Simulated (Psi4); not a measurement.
# UB3LYP/def2-SVPD run of SiNH2F2 (SMILES [NH][SiH](F)F)

What is the energy change on altering one bond length of SiNH2F2 at UB3LYP/def2-SVPD? 

The results are computed with Psi4 1.11.

3 further runs of the same task are left out: 3 set aside as unsound or not needed.

## (1) The molecule

SiNH2F2 has 6 atoms, charge 0, and is taken as a doublet. As SMILES, `[NH][SiH](F)F`. The shape is that of a PBE0-D4/def2-TZVP optimisation. This is one conformer, not always the lowest.

Bond lengths: N1–Si2 1.727 Å, Si2–F3 1.580 Å, Si2–F4 1.587 Å, N1–H5 1.021 Å, Si2–H6 1.473 Å. Angles: N1–Si2–F3 107.9°, N1–Si2–F4 114.0°, F3–Si2–F4 106.4°, N1–Si2–H6 109.2°, F3–Si2–H6 109.9°, F4–Si2–H6 109.3°, Si2–N1–H5 116.5°.

## (2) Energy and gradient at UB3LYP/def2-SVPD

input.dat

```
memory 2200 MB

molecule molecule1 {
  0 2
  N     -0.025400     1.001700    -0.903700
  Si     0.188000    -0.244900     0.273000
  F      1.578700    -0.941400    -0.004700
  F     -0.908600    -1.390200     0.207400
  H     -0.977800     1.156700    -1.236500
  H      0.187200     0.354100     1.618300
  symmetry c1
}

set {
  basis                def2-SVPD
  reference            uks
  puream               true
  e_convergence        1e-09
  d_convergence        1e-08
  scf_type             pk
  dft_radial_points    99
  dft_spherical_points 590
  maxiter              100
}

e_tot, wfn = gradient('b3lyp', return_wfn=True)
oeprop(wfn, 'MULLIKEN_CHARGES', 'MAYER_INDICES', 'WIBERG_LOWDIN_INDICES')
print_variables()
```

Run with:

```
$ psi4 -i input.dat -o output.dat -n 1
```

output.dat:

```text
[...]
  Running in c1 symmetry.
[...]
  Nuclear repulsion =  175.745953143268252
[...]
  Multiplicity = 2
[...]
  Nalpha       = 21
  Nbeta        = 20
[...]
    Number of basis functions: 106
[...]
   @UKS iter   1:  -544.74846911274074   -3.60639e-01   6.74687e-03 DIIS/ADIIS
[...]
   @UKS iter  15:  -544.95292071979372   -4.77485e-12   5.52472e-09 DIIS
[...]
   @S^2 Observed:                7.530954719E-01
[...]
  @UKS Final Energy:  -544.95292071979372
   => Energetics <=
    Nuclear Repulsion Energy =            175.7459531432682525
    One-Electron Energy =               -1104.2522262839545419
    Two-Electron Energy =                 423.5520035771892253
    DFT Exchange-Correlation Energy =     -39.9986511562966385
    Empirical Dispersion Energy =           0.0000000000000000
    VV10 Nonlocal Energy =                  0.0000000000000000
    Total Energy =                       -544.9529207197937239
[...]
 Multipole Moments:
 ------------------------------------------------------------------------------------
     Multipole            Electronic (a.u.)      Nuclear  (a.u.)        Total (a.u.)
 ------------------------------------------------------------------------------------
 L = 1.  Multiply by 2.5417464519 to convert [e a0] to [Debye]
 Dipole X            :          0.7704690           -1.3705963           -0.6001273
 Dipole Y            :         -3.1829203            3.6106995            0.4277793
 Dipole Z            :         -0.0291563            0.1753524            0.1461961
 Magnitude           :                                                    0.7513463
[...]
  -Total Gradient:
     Atom            X                  Y                   Z
    ------   -----------------  -----------------  -----------------
       1       -0.001382911479    -0.005035253103     0.004288182289
       2        0.004254682622    -0.028711888546    -0.011241444665
       3       -0.027287974123     0.013968539446     0.005018770028
       4        0.020850703817     0.022097187554     0.001002735398
       5        0.003657243762    -0.001954817974     0.002308558965
       6       -0.000007024114    -0.000340553262    -0.001397821969
[...]
  Mulliken Charges: (a.u.)
   Center  Symbol    Alpha    Beta     Spin     Total
       1     N     4.04149  3.06506  0.97643 -0.10655
       2    SI     6.30279  6.28458  0.01821  1.41264
       3     F     4.81016  4.80938  0.00078 -0.61955
       4     F     4.81409  4.81197  0.00211 -0.62606
       5     H     0.49921  0.52240 -0.02319 -0.02161
       6     H     0.53226  0.50661  0.02565 -0.03886
   Total alpha = 21.00000, Total beta = 20.00000, Total charge = -0.00000
  Mayer Bond Indices:
[...]
```

Run time: 57 s. Hardware: 1 thread of Intel Xeon Platinum 8259CL at 2.50GHz (Skylake/Cascade Lake), shared host; peak memory 0.91 GiB.

## (3) The distorted shape at the same level

f2h2nsi.xyz

```xyz
6
F2H2NSi
N     -0.442567     1.210628    -0.820399
Si    -0.229167    -0.035972     0.356301
F      1.578700    -0.941400    -0.004700
F     -1.325767    -1.181272     0.290701
H     -1.394967     1.365628    -1.153199
H     -0.229967     0.563028     1.701601
```

job.py

```python
import psi4

psi4.set_memory('2200 MB')
psi4.set_num_threads(1)
psi4.set_output_file('psi4.out', False)

with open('f2h2nsi.xyz') as f:
    atoms = ''.join(f.readlines()[2:])
m = psi4.geometry('0 2\n' + atoms + 'symmetry c1\nno_reorient\nno_com')

options = {'basis': 'def2-SVPD', 'reference': 'uks', 'puream': True, 'e_convergence': 1e-09, 'd_convergence': 1e-08, 'scf_type': 'pk', 'dft_radial_points': 99, 'dft_spherical_points': 590, 'maxiter': 100}
psi4.set_options(options)

energy_value, wavefunction = psi4.gradient('B3LYP', return_wfn=True)
psi4.oeprop(wavefunction, 'QUADRUPOLE', 'DIPOLE', 'WIBERG_LOWDIN_INDICES', title='B3LYP')
print('gradient / Eh bohr^-1')
print(energy_value.np.round(6))
print(f'energy = {wavefunction.energy():.10f} Eh')
for k, v in sorted(psi4.core.scalar_variables().items()):
    print(f'{k:45s} {v:18.10f}')
```

Run with:

```
$ python job.py
```

psi4.out:

```text
[...]
  Running in c1 symmetry.
[...]
  Nuclear repulsion =  161.757783577090095
[...]
  Multiplicity = 2
[...]
  Nalpha       = 21
  Nbeta        = 20
[...]
    Number of basis functions: 106
[...]
   @UKS iter   1:  -544.67391256617145   -5.71500e-01   6.99438e-03 ADIIS/DIIS
[...]
   @UKS iter  15:  -544.89804478097597   -7.61702e-12   9.09165e-09 DIIS
[...]
   @S^2 Observed:                7.533029811E-01
[...]
  @UKS Final Energy:  -544.89804478097597
   => Energetics <=
    Nuclear Repulsion Energy =            161.7577835770900947
    One-Electron Energy =               -1076.3126869963055015
    Two-Electron Energy =                 409.5426836193377653
    DFT Exchange-Correlation Energy =     -39.8858249810982883
    Empirical Dispersion Energy =           0.0000000000000000
    VV10 Nonlocal Energy =                  0.0000000000000000
    Total Energy =                       -544.8980447809759653
[...]
  -Total Gradient:
     Atom            X                  Y                   Z
    ------   -----------------  -----------------  -----------------
       1       -0.008965322204    -0.001294338680     0.001328746982
       2       -0.084961421611     0.018806950985     0.011896390024
       3        0.083321997062    -0.041343239676    -0.016588986097
       4        0.012114619876     0.021632822705     0.001255758664
       5        0.004426629444    -0.000263351897     0.002884150860
       6       -0.005944054526     0.002516186266    -0.000773119015
[...]
 Multipole Moments:
 ------------------------------------------------------------------------------------
     Multipole            Electronic (a.u.)      Nuclear  (a.u.)        Total (a.u.)
 ------------------------------------------------------------------------------------
 L = 1.  Multiply by 2.5417464519 to convert [e a0] to [Debye]
 Dipole X            :          9.3343149          -10.6861064           -1.3517915
 Dipole Y            :         18.2335547          -17.3941807            0.8393741
 Dipole Z            :         -4.1908904            4.4745540            0.2836636
 Magnitude           :                                                    1.6162779
 L = 2.  Multiply by 1.3450342976 to convert [e a0^2] to [Debye ang]
 Quadrupole XX       :       -175.4773689          151.2513376          -24.2260313
 Quadrupole XY       :         16.8909436          -17.6783144           -0.7873708
[...]
```

Standard output:

```text
gradient / Eh bohr^-1
[[-0.008965 -0.001294  0.001329]
 [-0.084961  0.018807  0.011896]
 [ 0.083322 -0.041343 -0.016589]
 [ 0.012115  0.021633  0.001256]
 [ 0.004427 -0.000263  0.002884]
 [-0.005944  0.002516 -0.000773]]
energy = -544.8980447810 Eh
CURRENT ENERGY                                   -544.8980447810
CURRENT REFERENCE ENERGY                         -544.8980447810
DD SOLVATION ENERGY                                 0.0000000000
DFT FUNCTIONAL TOTAL ENERGY                      -544.8980447810
DFT TOTAL ENERGY                                 -544.8980447810
DFT VV10 ENERGY                                     0.0000000000
DFT XC ENERGY                                     -39.8858249811
GRID ELECTRONS ALPHA                               20.9999993959
GRID ELECTRONS BETA                                19.9999994107
GRID ELECTRONS TOTAL                               40.9999988066
NUCLEAR REPULSION ENERGY                          161.7577835771
ONE-ELECTRON ENERGY                             -1076.3126869963
PCM POLARIZATION ENERGY                             0.0000000000
PE ENERGY                                           0.0000000000
SCF ITERATION ENERGY                             -544.8980447810
SCF ITERATIONS                                     15.0000000000
SCF TOTAL ENERGY                                 -544.8980447810
TWO-ELECTRON ENERGY                               409.5426836193
XC GRID RADIAL POINTS                              99.0000000000
XC GRID SPHERICAL POINTS                          590.0000000000
XC GRID TOTAL POINTS                           338429.0000000000
```

It took 56 s on 1 thread of Intel Xeon Platinum 8259CL at 2.50GHz (Skylake/Cascade Lake), shared host; peak memory 0.91 GiB.

## (4) What came out

At UB3LYP/def2-SVPD:

| quantity | value |
| --- | --- |
| first shape: total energy | -544.95292 Eh |
| first shape: dipole moment | 1.91 D |
| first shape: HOMO energy (highest over α and β) | -8.66 eV |
| first shape: LUMO energy (lowest over α and β) | -4.79 eV |
| first shape: ⟨S²⟩ | 0.753 |
| first shape: largest force on an atom | 1.601 eV/Å |
| distorted shape: total energy | -544.89804 Eh |
| distorted shape: dipole moment | 4.11 D |
| distorted shape: HOMO energy (highest over α and β) | -9.18 eV |
| distorted shape: LUMO energy (lowest over α and β) | -5.40 eV |
| distorted shape: ⟨S²⟩ | 0.753 |
| distorted shape: largest force on an atom | 4.859 eV/Å |
| energy change with the Si2–F3 bond stretched from 1.580 to 2.054 Å | 1.493 eV |

In words: With the Si2–F3 bond stretched from 1.580 to 2.054 Å the energy rises by 1.49 eV (34 kcal/mol). The first shape isn't relaxed at this level, so the change isn't measured from a minimum. The largest force (first shape) is 1.60 eV/Å: the shape isn't a stationary point for this species at this level. Mulliken charges (first shape) run from -0.63 on F4 to +1.41 on Si2; in a basis this large or diffuse they mean little.
